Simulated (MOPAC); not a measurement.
# PM6-D3 run of CH4BrIn (SMILES [CH3][InH][Br])

Aim: the vertical ionisation energy of CH4BrIn at PM6-D3, from 2 runs. 

The calculation is run with MOPAC 23.2.5.

6 further runs of the same task are left out: 6 set aside as unsound or not needed.

**1. Starting point**

CH4BrIn has 7 atoms, charge 0, and is taken as a singlet. SMILES: `[CH3][InH][Br]`. The shape was relaxed beforehand at PM6-D3.

Bond lengths: C1–In2 2.128 Å, In2–Br3 2.524 Å, C1–H4 1.083 Å, C1–H5 1.085 Å, C1–H6 1.085 Å, In2–H7 1.840 Å. Angles: C1–In2–Br3 111.0°, C1–In2–H7 132.5°, Br3–In2–H7 116.5°, In2–C1–H4 109.8°, In2–C1–H5 109.3°, In2–C1–H6 109.3°, H4–C1–H5 109.9°, H4–C1–H6 109.9°, H5–C1–H6 108.8°.

**2. The harmonic vibrations at PM6-D3**

File ch4brin.mop:

```
FORCE THERMO PM6-D3 THREADS=1 AUX(PRECISION=6)
job CH4BrIn

C     -0.964978 +1     0.387692 +1    -0.301884 +1
In     1.042420 +1    -0.257359 +1    -0.014561 +1
Br     1.278705 +1    -1.540561 +1     2.145780 +1
H     -1.044218 +1     0.936377 +1    -1.232086 +1
H     -1.618885 +1    -0.477812 +1    -0.327614 +1
H     -1.258839 +1     1.023039 +1     0.527219 +1
H      2.569329 +1    -0.052995 +1    -1.020718 +1
```

Run with:

```bash
$ mopac ch4brin.mop
```

ch4brin.out:

```text
MOPAC v23.2.5
PM6-D3 CALCULATION RESULTS
[...]
           Empirical Formula: C H4 In Br  =     7 atoms
      MOLECULAR POINT GROUP   :   Cs
[...]
 DIPOLE           X         Y         Z       TOTAL
 POINT-CHG.    -0.475    -5.242     0.000     5.264
 HYBRID        -0.541     1.272    -0.000     1.382
 SUM           -1.016    -3.970    -0.000     4.098
          GRADIENT NORM =   0.03215
[...]
          ZERO POINT ENERGY      25.644 KCAL/MOL
[...]
 FREQUENCY            51.61         C 1 -- H 4         +33.2% (999.0%)      0.0%
[...]
 FREQUENCY           104.38         C 1 -- In2         +30.6% (632.3%)      3.2%
[...]
 FREQUENCY          2539.65         In2 -- H 7        +100.0% (100.0%)    100.0%
[...]
 FREQUENCY          2709.95         C 1 -- H 6         +49.1% ( 72.3%)     97.4%
[...]
 FREQUENCY          2717.60         C 1 -- H 4         +64.2% ( 82.5%)     99.3%
[...]
 FREQUENCY          2795.19         C 1 -- H 4         +34.5% ( 56.4%)     96.8%
[...]
   TEMP. (K)   PARTITION FUNCTION   H.O.F.    ENTHALPY  HEAT CAPACITY ENTROPY
                                   KCAL/MOL   CAL/MOLE    CAL/K/MOL  CAL/K/MOL
 298.00  VIB.     0.2345D+02                  1864.1192    11.4124    12.5252
         ROT.     0.2209D+06                   888.2803     2.9808    27.4347
         INT.     0.5182D+07                  2752.3995    14.3932    39.9598
         TRA.     0.2958D+28                  1480.4672     4.9680    41.9382
         TOT.                        8.717    4232.8667    19.3612    81.8981
 200.00  VIB.     0.8073D+01                   892.0902     8.3249     8.6108
         ROT.     0.1215D+06                   596.1613     2.9808    26.2460
[...]
           FORCE CONSTANT IN CARTESIAN COORDINATES (Millidynes/A)
    ATOM   CHEMICAL       X               Y               Z
   NUMBER   SYMBOL  FORCE CONSTANT  FORCE CONSTANT  FORCE CONSTANT
      1       C        4.765629        5.955445        5.779643
      2      In        5.309611        4.375796        0.614753
      3      Br        0.365674        2.006679        0.024054
      4       H        0.957888        3.760791        0.528874
      5       H        0.938877        1.356779        2.933146
      6       H        0.938848        1.356740        2.933213
      7       H        1.781467        2.130697        0.072381
[...]
 * JOB ENDED NORMALLY *
[...]
```

Wall time 0.1 s (1 thread of AMD EPYC 9R45 (Zen 5), shared host).

**3. The doublet cation: the energy at PM6-D3**

File run.mop:

```
UHF DOUBLET 1SCF DISP CHARGE=1 PM6-D3 THREADS=1 AUX(PRECISION=6)


C     -0.964978 1     0.387692 1    -0.301884 1
In     1.042420 1    -0.257359 1    -0.014561 1
Br     1.278705 1    -1.540561 1     2.145780 1
H     -1.044218 1     0.936377 1    -1.232086 1
H     -1.618885 1    -0.477812 1    -0.327614 1
H     -1.258839 1     1.023039 1     0.527219 1
H      2.569329 1    -0.052995 1    -1.020718 1
```

Run with:

```bash
$ mopac run.mop
```

run.out:

```text
MOPAC v23.2.5
PM6-D3 CALCULATION RESULTS
[...]
           Empirical Formula: C H4 In Br  =     7 atoms
      MOLECULAR POINT GROUP   :   Cs
[...]
     SCF FIELD WAS ACHIEVED
[...]
                              SUM =        231.22089 KCAL/MOL = FINAL HEAT OF FORMATION
          TOTAL ENERGY            =       -449.82321 EV
          ELECTRONIC ENERGY       =      -1058.76104 EV
          CORE-CORE REPULSION     =        608.93783 EV
          COSMO AREA              =        122.74 SQUARE ANGSTROMS
          COSMO VOLUME            =        109.28 CUBIC ANGSTROMS
          IONIZATION POTENTIAL    =         16.387053 EV
          ALPHA SOMO LUMO (EV)    =        -16.516 -5.662
          BETA  SOMO LUMO (EV)    =        -16.387 -9.089
          NO. OF ALPHA ELECTRONS  =          9
          NO. OF BETA  ELECTRONS  =          8
          MOLECULAR WEIGHT        =        210.7666         POINT GROUP:  Cs
[...]
                             CARTESIAN COORDINATES
   1    C       -0.964978000     0.387692000    -0.301884000
   2   In        1.042420000    -0.257359000    -0.014561000
   3   Br        1.278705000    -1.540561000     2.145780000
   4    H       -1.044218000     0.936377000    -1.232086000
   5    H       -1.618885000    -0.477812000    -0.327614000
   6    H       -1.258839000     1.023039000     0.527219000
   7    H        2.569329000    -0.052995000    -1.020718000
           Empirical Formula: C H4 In Br  =     7 atoms
      MOLECULAR POINT GROUP   :   Cs
[...]
              NET ATOMIC CHARGES AND DIPOLE CONTRIBUTIONS
  ATOM NO.   TYPE          CHARGE      No. of ELECS.   s-Pop       p-Pop       d-Pop
    1          C          -0.577507        4.5775     1.11138     3.46613
    2         In           0.468538        2.5315     1.17335     1.35811
    3         Br           0.317052        6.6829     1.98381     4.69704     0.00210
    4          H           0.202893        0.7971     0.79711
    5          H           0.187593        0.8124     0.81241
    6          H           0.187424        0.8126     0.81258
    7          H           0.214006        0.7860     0.78599
 DIPOLE           X         Y         Z       TOTAL
 POINT-CHG.     1.241     0.688    -1.738     2.243
 HYBRID        -0.615    -0.555     1.240     1.491
 SUM            0.626     0.132    -0.497     0.810
[...]
                    (S**2)  =    0.752968
[...]
 * JOB ENDED NORMALLY *
[...]
```

Wall time 0.06 s (1 thread of AMD EPYC 9R45 (Zen 5), shared host).

**4. Outcome**

At PM6-D3:

| quantity | value |
| --- | --- |
| run 2, PM6-D3: heat of formation | 8.7 kcal/mol |
| run 2, PM6-D3: lowest harmonic wavenumber | 52 cm⁻¹ |
| run 2, PM6-D3: highest harmonic wavenumber | 2795 cm⁻¹ |
| run 2, PM6-D3: zero-point energy | 107.3 kJ/mol |
| doublet cation: total energy | -16.53070 Eh |
| doublet cation: HOMO energy (over α and β) | -16.39 eV |
| doublet cation: LUMO energy (over α and β) | -9.09 eV |
| doublet cation: dispersion energy | -2.84 kJ/mol |
| doublet cation: heat of formation | 231.2 kcal/mol |
| doublet cation: ⟨S²⟩ | 0.753 |
| vertical ionisation energy (to the doublet cation) | 9.649 eV |

In words: The vertical ionisation energy comes to 9.65 eV (223 kcal/mol). All 15 modes (run 2, PM6-D3) are real, so the shape is a minimum at this level.
